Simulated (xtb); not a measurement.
# C3H9Ga (SMILES C[CH2][GaH][CH3]): GFN2-xTB

Wanted: a structure relaxation of C3H9Ga. 

Program for the calculation: xtb 6.7.1 later snapshot.

1 further run of the same task is left out (set aside as unsound or not needed).

## Step 1: The system as given

C3H9Ga has 13 atoms, charge 0, and is taken as a singlet. SMILES: `C[CH2][GaH][CH3]`. Geometry: relaxed at PBE0-D4/def2-TZVP. This is one conformer, not always the lowest. The run starts from this shape.

Bond lengths: C1–C2 1.524 Å, C2–Ga3 1.979 Å, Ga3–C4 1.972 Å, C1–H5 1.094 Å, C1–H6 1.095 Å, C1–H7 1.094 Å, C2–H8 1.097 Å, C2–H9 1.097 Å, Ga3–H10 1.581 Å, C4–H11 1.091 Å, C4–H12 1.094 Å, C4–H13 1.094 Å. Some angles: C1–C2–Ga3 115.8°, C2–Ga3–C4 121.8°, C1–C2–H8 110.8°, C1–C2–H9 110.8°, Ga3–C2–H8 107.1°, Ga3–C2–H9 107.1°, C2–C1–H5 111.7°, C2–C1–H6 112.1°, C2–C1–H7 111.7°, C2–Ga3–H10 119.2°.

## Step 2: A structure relaxation at GFN2-xTB

Input file input.xyz:

```xyz
13

C     -1.415100     1.065900     0.095900
C     -0.294200     0.795600     1.091900
Ga     1.080600    -0.503400     0.508800
C      0.994000    -1.388600    -1.251100
H     -1.968400     0.154600    -0.147400
H     -2.140500     1.791000     0.478300
H     -1.030600     1.462400    -0.847900
H      0.228200     1.724500     1.351300
H     -0.699200     0.431500     2.044000
H      2.281800    -0.843200     1.478300
H      0.128500    -1.077800    -1.838000
H      0.955800    -2.474300    -1.123600
H      1.899600    -1.172900    -1.825400
```

The run is started by

```bash
xtb input.xyz --gfn2 --chrg 0 -o vtight > xtb.out
```

What it wrote:

```text
* xtb version 6.7.1
[...]
          :  # basis functions                  31          :
[...]
          :  # electrons                        24          :
[...]
          :  Hamiltonian                  GFN2-xTB          :
[...]
          :  net charge                          0          :
          :  unpaired electrons                  0          :
[...]
   *** convergence criteria satisfied after 12 iterations ***
[...]
   *** GEOMETRY OPTIMIZATION CONVERGED AFTER 14 ITERATIONS ***
[...]
   *** convergence criteria satisfied after 3 iterations ***
[...]
         ::                     SUMMARY                     ::
         :::::::::::::::::::::::::::::::::::::::::::::::::::::
         :: total energy             -12.156531829850 Eh    ::
         :: gradient norm              0.000031179217 Eh/a0 ::
         :: HOMO-LUMO gap              4.583030731387 eV    ::
         ::.................................................::
         :: SCC energy               -12.312278901904 Eh    ::
         :: -> isotropic ES            0.013826320015 Eh    ::
         :: -> anisotropic ES          0.002828559023 Eh    ::
         :: -> anisotropic XC          0.005813348078 Eh    ::
         :: -> dispersion             -0.006081254266 Eh    ::
         :: repulsion energy           0.155747072053 Eh    ::
         :: add. restraining           0.000000000000 Eh    ::
         :: total charge              -0.000000000000 e     ::
         :::::::::::::::::::::::::::::::::::::::::::::::::::::
[...]
        12        2.0000           -0.3777913             -10.2802 (HOMO)
        13                         -0.2093680              -5.6972 (LUMO)
[...]
     #   Z          covCN         q      C6AA      α(0)
     1   6          3.766    -0.091    22.276     6.727
     2   6          3.670    -0.113    22.934     6.865
     3  31          2.607     0.079   216.749    33.016
     4   6          3.626    -0.167    24.246     7.094
     5   1          0.924     0.044     2.401     2.423
     6   1          0.924     0.034     2.533     2.489
     7   1          0.924     0.044     2.401     2.423
     8   1          0.924     0.049     2.338     2.391
     9   1          0.924     0.049     2.338     2.391
    10   1          0.887    -0.108     5.874     3.793
    11   1          0.924     0.063     2.168     2.303
    12   1          0.924     0.060     2.203     2.321
    13   1          0.924     0.060     2.202     2.321
[...]
     #   Z sym  total        # sym  WBO       # sym  WBO       # sym  WBO
 ---------------------------------------------------------------------------
     1   6      3.998 --     2      1.004     6      0.982     7      0.971
                             5      0.971
     2   6      3.968 --     1      1.004     9      0.930     8      0.930
                             3      0.867     4      0.128    10      0.106
     3  31      2.991 --     4      0.935     2      0.867    10      0.771
     4   6      3.962 --     3      0.935    12      0.930    13      0.930
                            11      0.929     2      0.128    10      0.103
     5   1      0.998 --     1      0.971
     6   1      0.999 --     1      0.982
     7   1      0.998 --     1      0.971
     8   1      0.998 --     2      0.930
     9   1      0.998 --     2      0.930
    10   1      0.988 --     3      0.771     2      0.106     4      0.103
[...]
molecular dipole:
                 x           y           z       tot (Debye)
 q only:       -0.404       0.086      -0.380
   full:       -0.473       0.111      -0.426       1.642
molecular quadrupole (traceless):
[...]
          | TOTAL ENERGY              -12.156531829850 Eh   |
          | GRADIENT NORM               0.000031179217 Eh/α |
          | HOMO-LUMO GAP               4.583030731387 eV   |
           -------------------------------------------------
[...]
```

Standard error:

```text
normal termination of xtb
```

It took 0.12 s on 1 thread of Arm Neoverse N1, shared host.

Steps, from the record of the run:

```csv
step,energy from the first frame kept (eV)
0,0.0000
1,-0.0806
2,-0.0944
3,-0.0959
4,-0.0962
5,-0.0962
6,-0.0963
7,-0.0963
8,-0.0963
9,-0.0963
10,-0.0963
11,-0.0963
12,-0.0963
13,-0.0963
```

After the run. Bond lengths: C1–C2 1.532 Å, C2–Ga3 2.056 Å, Ga3–C4 2.035 Å, C1–H5 1.092 Å, C1–H6 1.091 Å, C1–H7 1.092 Å, C2–H8 1.097 Å, C2–H9 1.097 Å, Ga3–H10 1.605 Å, C4–H11 1.094 Å, C4–H12 1.094 Å, C4–H13 1.094 Å. Some angles: C1–C2–Ga3 111.1°, C2–Ga3–C4 126.6°, C1–C2–H8 109.8°, C1–C2–H9 109.8°, Ga3–C2–H8 110.0°, Ga3–C2–H9 110.0°, C2–C1–H5 110.6°, C2–C1–H6 111.5°, C2–C1–H7 110.6°, C2–Ga3–H10 116.4°.

## Step 3: Outcome

At GFN2-xTB:

```
                      quantity          value
       total energy at the end   -12.15653 Eh
                 dipole moment         1.64 D
                   HOMO energy      -10.28 eV
                   LUMO energy       -5.70 eV
                 HOMO–LUMO gap        4.58 eV
             dispersion energy  -15.97 kJ/mol
mean polarisability (D4 model)     76.6 bohr³
```

**Reading.** At the final geometry: Bond lengths: C1–C2 1.532 Å, C2–Ga3 2.056 Å, Ga3–C4 2.035 Å, C1–H5 1.092 Å, C1–H6 1.091 Å, C1–H7 1.092 Å, C2–H8 1.097 Å, C2–H9 1.097 Å, Ga3–H10 1.605 Å, C4–H11 1.094 Å, C4–H12 1.094 Å, C4–H13 1.094 Å. Some angles: C1–C2–Ga3 111.1°, C2–Ga3–C4 126.6°, C1–C2–H8 109.8°, C1–C2–H9 109.8°, Ga3–C2–H8 110.0°, Ga3–C2–H9 110.0°, C2–C1–H5 110.6°, C2–C1–H6 111.5°, C2–C1–H7 110.6°, C2–Ga3–H10 116.4°. The optimisation took 14 steps and changed the energy by -0.096 eV.
